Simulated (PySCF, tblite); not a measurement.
# C₆H₃BrO₂S: geometry, infrared bands and NMR shifts

Aim: predict the infrared bands and NMR shifts of C₆H₃BrO₂S (`O=Cc1csc(C(=O)Br)c1`).

The runs use tblite 0.8.0 and PySCF 2.14.0, with density-fitted response routines of our own; the level of theory stands in each step. All values are computed, except where a source is named. Atoms are numbered from 0 throughout.

### 1 Starting geometry

13 atoms, charge 0, multiplicity 1; geometry from: force field or distance geometry start.

Bonds of the start (Å): O0–C1 1.21, C1–C2 1.46, C2–C3 1.40, C3–S4 1.70, S4–C5 1.70, C5–C6 1.46, C6–O7 1.23, C6–Br8 1.91, C5–C9 1.39, C9–C2 1.42, C1–H10 1.11, C3–H11 1.08, C9–H12 1.09.

### 2 Geometry optimisation with GFN2-xTB

What the job is given:

```
{"job": {"kind": "relax", "xc": "GFN2-xTB", "basis": "xTB"}, "charge": 0, "multiplicity": 1}
O     -3.356500    -0.792400    -0.397400
C     -2.247500    -1.118800    -0.041800
C     -1.065200    -0.264300    -0.121100
C     -1.119200     1.029300    -0.642000
S      0.405300     1.786900    -0.606600
C      1.164700     0.423500     0.074500
C      2.586100     0.380800     0.387100
O      3.155500    -0.586800     0.890600
Br     3.735100     1.874300     0.046400
C      0.252100    -0.598500     0.289000
H     -2.063000    -2.125500     0.394200
H     -1.988900     1.542400    -1.016900
H      0.537100    -1.550400     0.726300
```

Command:

```sh
$ OMP_NUM_THREADS=1 python probes_run.py task.json out
```

One launch serves the whole session: the jobs run in the order shown.

What it wrote:

```text
step      E/eV     max force
  0    -810.58975    3.126
  1    -810.63067    3.697
  2    -810.70583    0.676
  3    -810.72232    0.515
  4    -810.75514    0.437
  5    -810.76084    0.409
  6    -810.76963    0.339
  7    -810.77985    0.198
  8    -810.78207    0.143
  9    -810.78433    0.124
 10    -810.78584    0.090
 11    -810.78695    0.092
 12    -810.78761    0.080
 13    -810.78838    0.094
 14    -810.78932    0.111
 15    -810.79025    0.086
 16    -810.79093    0.084
 17    -810.79143    0.069
 18    -810.79185    0.062
 19    -810.79217    0.050
 20    -810.79232    0.024
 21    -810.79236    0.022
 22    -810.79237    0.018
 23    -810.79239    0.014
 24    -810.79242    0.013
 25    -810.79243    0.016
 26    -810.79245    0.015
 27    -810.79247    0.012
 28    -810.79249    0.014
 29    -810.79252    0.016
 30    -810.79254    0.014
 31    -810.79256    0.012
 32    -810.79257    0.010
 33    -810.79258    0.008
```

Hardware: 1 thread of Arm Neoverse V1, shared host.

Step by step: (not every step is listed)

```
step  energy from step 0 (eV)  largest force (eV/Å)
   0                   0.0000                3.1257
   1                  -0.0409                3.6970
   2                  -0.1161                0.6756
   3                  -0.1326                0.5147
   4                  -0.1654                0.4374
   5                  -0.1711                0.4092
   6                  -0.1799                0.3389
   7                  -0.1901                0.1979
   8                  -0.1923                0.1433
  10                  -0.1961                0.0904
  12                  -0.1979                0.0795
  14                  -0.1996                0.1107
  16                  -0.2012                0.0838
  18                  -0.2021                0.0623
  20                  -0.2026                0.0244
  22                  -0.2026                0.0175
  24                  -0.2027                0.0128
  26                  -0.2027                0.0154
  28                  -0.2027                0.0144
  29                  -0.2028                0.0158
  30                  -0.2028                0.0139
  31                  -0.2028                0.0116
  32                  -0.2028                0.0104
  33                  -0.2028                0.0081
```

Close pairs (by a distance rule), those that changed most:

```
  bond  before (Å)  after (Å)  change (Å)
C6–Br8       1.915      1.982      +0.067
 C6–O7       1.230      1.186      -0.045
 S4–C5       1.703      1.738      +0.035
 C5–C6       1.456      1.436      -0.020
 C2–C3       1.396      1.381      -0.014
 C2–C9       1.420      1.409      -0.011
 C3–S4       1.703      1.692      -0.010
 C5–C9       1.387      1.377      -0.010
```

The end geometry stands in the next job.

### 3 Harmonic vibrations with GFN2-xTB

What the job is given:

```
{"job": {"kind": "ir", "xc": "GFN2-xTB", "basis": "xTB"}, "charge": 0, "multiplicity": 1}
O     -3.335570    -0.786872    -0.394994
C     -2.230656    -1.100725    -0.040045
C     -1.046162    -0.242822    -0.125596
C     -1.070131     1.042250    -0.632100
S      0.443310     1.799181    -0.610235
C      1.170076     0.386500     0.094040
C      2.565017     0.295208     0.421668
O      3.156316    -0.613639     0.901204
Br     3.553081     1.954509    -0.022101
C      0.246891    -0.615277     0.291355
H     -2.018858    -2.096298     0.393236
H     -1.937668     1.548221    -1.011531
H      0.499966    -1.569748     0.717372
```

What it wrote:

```text
mode    cm-1     km/mol
  1      36.7      1.07
  2      84.2     13.22
  3      89.5      3.40
  4     167.7      1.19
  5     171.2      4.86
  6     222.6      3.16
  7     240.5      0.29
  8     321.0      3.78
  9     419.0      2.53
 10     442.5      2.99
 11     470.6      0.05
 12     555.3      0.55
 13     594.7     67.29
 14     610.2     21.89
 15     677.7     26.94
 16     783.6     12.51
 17     792.5     57.52
 18     836.1      4.34
 19     895.5     14.93
 20     923.0      0.32
 21     987.8     58.55
 22    1094.5    202.53
 23    1132.0      8.11
 24    1180.1     36.46
 25    1342.7     39.34
 26    1404.9     37.98
 27    1416.7     57.92
 28    1489.7    351.34
 29    1749.0    477.59
 30    1813.0    442.80
 31    2784.0     94.85
 32    3137.9      0.10
 33    3155.5      5.60
```

Hardware: 1 thread of Arm Neoverse V1, shared host.

Which atoms move in the most intense modes:

```
cm⁻¹  km/mol                                 atoms
 595    67.3    S4 29 %, C6 25 %, C5 12 %, C9 11 %
 988    58.5   C3 25 %, C9 24 %, H11 17 %, C1 15 %
1094   202.5  H12 35 %, H11 18 %, C2 11 %, C5 11 %
1417    57.9            C2 44 %, H10 26 %, C9 18 %
1490   351.3    C9 30 %, C2 25 %, C5 24 %, C3 14 %
1749   477.6                      C1 59 %, O0 39 %
1813   442.8                      C6 60 %, O7 38 %
2784    94.8                              H10 94 %
```

### 4 Nuclear shieldings: PBE0/pcSseg-1

Settings changed since step 3:

```diff
@@ -1,2 +1,2 @@
-{"job": {"kind": "ir", "xc": "GFN2-xTB", "basis": "xTB"}, "charge": 0, "multiplicity": 1}
+{"job": {"kind": "nmr", "xc": "PBE0", "basis": "pcSseg-1"}, "charge": 0, "multiplicity": 1}
 O     -3.335570    -0.786872    -0.394994
```

Level: GIAO PBE0/pcSseg-1 NMR shielding, non-relativistic, gas phase.

What it wrote:

```text
coarse grid: 62504 points
cycle   1  E = -3351.7838939411  dE =  9.448e-01  |g| = 1.275e+00  |ddm| = 4.177e+00
cycle   2  E = -3350.6044522583  dE =  1.179e+00  |g| = 2.666e+00  |ddm| = 4.320e+00
cycle   3  E = -3352.0049918914  dE = -1.401e+00  |g| = 3.505e-01  |ddm| = 3.599e+00
cycle   4  E = -3352.0199051921  dE = -1.491e-02  |g| = 2.277e-01  |ddm| = 5.915e-01
cycle   5  E = -3352.0304210144  dE = -1.052e-02  |g| = 6.485e-02  |ddm| = 2.876e-01
cycle   6  E = -3352.0310392889  dE = -6.183e-04  |g| = 2.236e-02  |ddm| = 7.604e-02
cycle   7  E = -3352.0311498722  dE = -1.106e-04  |g| = 6.096e-03  |ddm| = 2.650e-02
cycle   8  E = -3352.0311571283  dE = -7.256e-06  |g| = 2.540e-03  |ddm| = 8.725e-03
final grid: 130600 points
cycle   9  E = -3352.0312143303  dE =  3.875e-06  |g| = 4.707e-03  |ddm| = 8.249e-03
cycle  10  E = -3352.0311976588  dE =  1.667e-05  |g| = 9.557e-03  |ddm| = 1.497e-02
cycle  11  E = -3352.0312197651  dE = -2.211e-05  |g| = 9.856e-04  |ddm| = 1.010e-02
cycle  12  E = -3352.0312199611  dE = -1.959e-07  |g| = 1.016e-04  |ddm| = 8.375e-04
cycle  13  E = -3352.0312199635  dE = -2.416e-09  |g| = 1.308e-05  |ddm| = 1.279e-04
cycle  14  E = -3352.0312199635  dE = -3.274e-11  |g| = 1.334e-05  |ddm| = 3.176e-05
converged SCF energy = -3352.0312199635

GIAO shielding tensors (ppm)
atom      isotropic    diamagn.    paramagn.     s11        s22        s33       span
  0 O     -331.273     395.625    -726.899   -953.238   -420.308    379.726   1332.964
  1 C       -0.499     241.544    -242.044    -91.846     -2.688     93.036    184.882
  2 C       38.684     262.141    -223.458    -23.978     20.516    119.512    143.490
  3 C       32.565     257.119    -224.555    -67.807     10.778    154.724    222.531
  4 S      222.808    1054.955    -832.147     93.111    198.682    376.632    283.522
  5 C       37.139     267.550    -230.411    -23.162     47.826     86.752    109.914
  6 C       13.748     239.109    -225.361    -77.860     41.707     77.397    155.257
  7 O     -242.192     396.833    -639.025   -640.977   -294.850    209.252    850.228
  8 Br    1590.352    3123.623   -1533.271    809.312   1151.129   2810.613   2001.301
  9 C       44.536     250.982    -206.446    -30.816      4.553    159.870    190.686
 10 H       21.551      27.100      -5.548     18.293     21.938     24.424      6.131
 11 H       23.087      31.427      -8.341     20.216     22.197     26.847      6.631
 12 H       23.483      32.919      -9.436     20.805     23.044     26.599      5.794
```

Wall time 61 s (1 thread of Arm Neoverse V1, shared host); peak memory 0.95 GiB.

Shifts follow as δ = σ(reference) − σ, with reference shieldings (ppm) from runs at the same level and on the same kind of geometry: ¹H TMS 31.72, ¹³C TMS 186.9, ¹⁷O H2O 336.1, ³³S CS2 504, ⁷⁹Br HBr 2622. The references are single molecules in the gas phase, so shifts against H2O, NH3, PH3, H3PO4 or CFCl3 are not on the usual liquid scales and can be off by tens of ppm.

```
atoms                                          environment  σ (ppm)  δ (ppm)  δ scaled to CDCl3
   C1                             aldehyde carbonyl carbon     -0.5    187.4              181.0
   C6                                      carbonyl carbon     13.7    173.2              152.3
   C3                  aromatic CH next to the ring sulfur     32.6    154.4              144.3
   C5  substituted aromatic carbon next to the ring sulfur     37.1    149.8              139.9
   C2                          substituted aromatic carbon     38.7    148.2              142.8
   C9                                          aromatic CH     44.5    142.4              137.1
  H10              hydrogen on an aldehyde carbonyl carbon    21.55    10.17               9.69
  H11   hydrogen on an aromatic CH next to the ring sulfur    23.09     8.63               8.24
  H12                           hydrogen on an aromatic CH    23.48     8.23               7.87
   O0                                      aldehyde oxygen   -331.3    667.4                  –
   O7                                      carbonyl oxygen   -242.2    578.3                  –
   S4                                 aromatic ring sulfur      223      281                  –
  Br8                                  bromine bonded to C     1590     1032                  –
```

The scaled column applies a straight-line fit of computed shieldings to shifts measured in CDCl3, with any fitted terms for Cl, Br or S neighbours (root-mean-square error 0.16 ppm for H, 1.9 ppm for C).

The run also stored atomic charges by several schemes (e):

```
atoms  Mulliken    IAO  Hirshfeld  ESP fit
   O0     -0.35  -0.39      -0.22    -0.46
   C1      0.40   0.25       0.12     0.53
   C2     -0.28  -0.09      -0.03    -0.34
   C3     -0.17  -0.26      -0.04     0.01
   S4      0.46   0.45       0.17     0.05
   C5     -0.43  -0.22      -0.05    -0.10
   C6      0.39   0.33       0.15     0.30
   O7     -0.28  -0.34      -0.19    -0.31
  Br8     -0.19  -0.10      -0.07    -0.09
   C9      0.14  -0.12      -0.03     0.05
```

Mayer bond orders: O0–C1 2.01, C1–C2 1.01, C2–C3 1.43, C3–S4 1.27, S4–C5 1.12, C5–C6 0.96, C6–O7 2.06, C6–Br8 0.95, C5–C9 1.43, C9–C2 1.24.

Ring of atoms C2, C3, S4, C5, C9: NICS(0) -10.9, NICS(1) -10.7, NICS(1)zz -22.9 ppm (means of both faces).

Orbitals, density, ELF and potential are computed afterwards from the orbital file.

Frontier orbitals at PBE0/pcSseg-1, with the share of their density that lies nearest to each atom:

```
orbital  energy (eV)                    lies on
   HOMO        -8.09  O0 65 %; H10 14 %; C2 9 %
   LUMO        -2.90  C3 20 %; S4 17 %; C6 16 %
```

ELF in a plane through or near 13 of the atoms.

Ten even steps from '0' (0.00) to '9' (1.00):
```
0000000000000000000000000000
0000000000000000000000000000
0000000000000000000000000000
0000000000000000000000000000
0000013454006981028940000000
0000047887209994079991000000
0000179577219995089980000000
0000058675116873059940100000
0000003744447237362344640000
0046633636808685094377962000
0168866867675342674532851000
0168565420487248830289720000
0157456430431565240077400000
0036734831645371696012100000
0012478712842446999400000000
0000245402898503999400000000
0000000000465200263000000000
0000000000121000000000000000
0000000000000000000000000000
0000000000000000000000000000
```
The map spans 13.0 Å across and 9.5 Å up, centred on the molecule. Atoms in the plane (x, y in Å): O0 (3.4, -0.1), C1 (2.4, 0.5), C2 (1.1, 0.0), C3 (0.8, -1.4), S4 (-0.8, -1.8), C5 (-1.2, -0.1), C6 (-2.6, 0.4), O7 (-3.0, 1.5), Br8 (-3.9, -1.1), C9 (-0.1, 0.7), H10 (2.4, 1.6), H11 (1.6, -2.2), H12 (-0.1, 1.8).

log10 of the density (e/Å³) in the same plane.

Ten even steps from ' ' (-4.0) to '@' (2.1):
```
                                                        
                                                        
                                                        
          ..::::::::......::::......::::....            
        ..--========------====--::--------::..          
      ..::==++****++======++++==--==++++==--..          
      ..--++**%%##**====++****++==++****++--::..        
    ..::--++**####**++++**##**++++++****++====--..      
  ..::----==++**##********%%##******####**++++==::..    
  ::--==++++++**%%########****##############**==--..    
..::==++**************%%******##%%******%%%%**==--..    
..--==++**@@%%**++++**********####++++++****++==::..    
..--==++**@@%%**++++++********%%##++====++++==--::      
..::==++**####**++++**%%@@##**####**++==------::        
  ::--====++++++====++**##**++******++--::....          
  ..::----======--==++****++==++++++==--..              
    ....::::::::::----======----------::                
        ..........::::------::::::::..                  
                    ........                            
                                                        
```
The map spans 13.0 Å across and 9.5 Å up, centred on the molecule. Atoms in the plane (x, y in Å): O0 (3.4, -0.1), C1 (2.4, 0.5), C2 (1.1, 0.0), C3 (0.8, -1.4), S4 (-0.8, -1.8), C5 (-1.2, -0.1), C6 (-2.6, 0.4), O7 (-3.0, 1.5), Br8 (-3.9, -1.1), C9 (-0.1, 0.7), H10 (2.4, 1.6), H11 (1.6, -2.2), H12 (-0.1, 1.8).

On the surface of density 0.002 e/bohr³ the electrostatic potential runs from -1.30 V near O0 to 1.66 V near H11.

### 5 Outcome

| quantity | value |
| --- | --- |
| strongest single infrared mode (GFN2-xTB) | 1749 cm⁻¹, 478 km/mol |
| zero-point energy (GFN2-xTB) | 45.8 kcal/mol |
| ¹³C shifts against TMS (PBE0/pcSseg-1) | 187.4, 173.2, 154.4, 149.8, 148.2, 142.4 ppm |
| ¹H shifts against TMS (PBE0/pcSseg-1) | 10.17, 8.63, 8.23 ppm |
| ¹⁷O shifts against H2O (PBE0/pcSseg-1) | 667.4, 578.3 ppm |
| ³³S shifts against CS2 (PBE0/pcSseg-1) | 281 ppm |
| ⁷⁹Br shifts against HBr (PBE0/pcSseg-1) | 1032 ppm |
| surface potential, least and greatest | -1.30 V and 1.66 V |

In words: The optimisation took 33 steps and gained 0.203 eV; among the close pairs (by a distance rule), C6–Br8 changed most, from 1.915 to 1.982 Å. All 33 modes are real, so the xTB geometry is a minimum. The strongest single mode, at 1749 cm⁻¹, moves mainly C1 and O0. GFN2-xTB is a fitted tight-binding method: band positions and strengths are rough. Its intensities can rank the bands wrongly. C6 stands next to heavy halogen, whose spin-orbit shielding this run leaves out, so the computed shift lies too far downfield, most of all for carbon beside Br or I. The most deshielded carbon is C1 (aldehyde carbonyl carbon), at 187.4 ppm: the double bond to the heteroatom, with no lone-pair donor beside it, deshields it most. H10 (hydrogen on an aldehyde carbonyl carbon) lies farthest downfield among hydrogen, at 10.17 ppm; the formyl region, downfield of aromatic protons. At PBE0/pcSseg-1: The widest tensor belongs to Br8: span 2001 ppm, with a paramagnetic part of -1533 ppm. NICS(1)zz of -23 ppm above the planar ring from C2 marks a diatropic (aromatic) ring current. By nearest atom (PBE0/pcSseg-1), the HOMO sits on O0 65 %; H10 14 % and the LUMO on C3 20 %; S4 17 %. Spin-orbit coupling is left out, which matters for shieldings and couplings at and beside the heavy atoms.
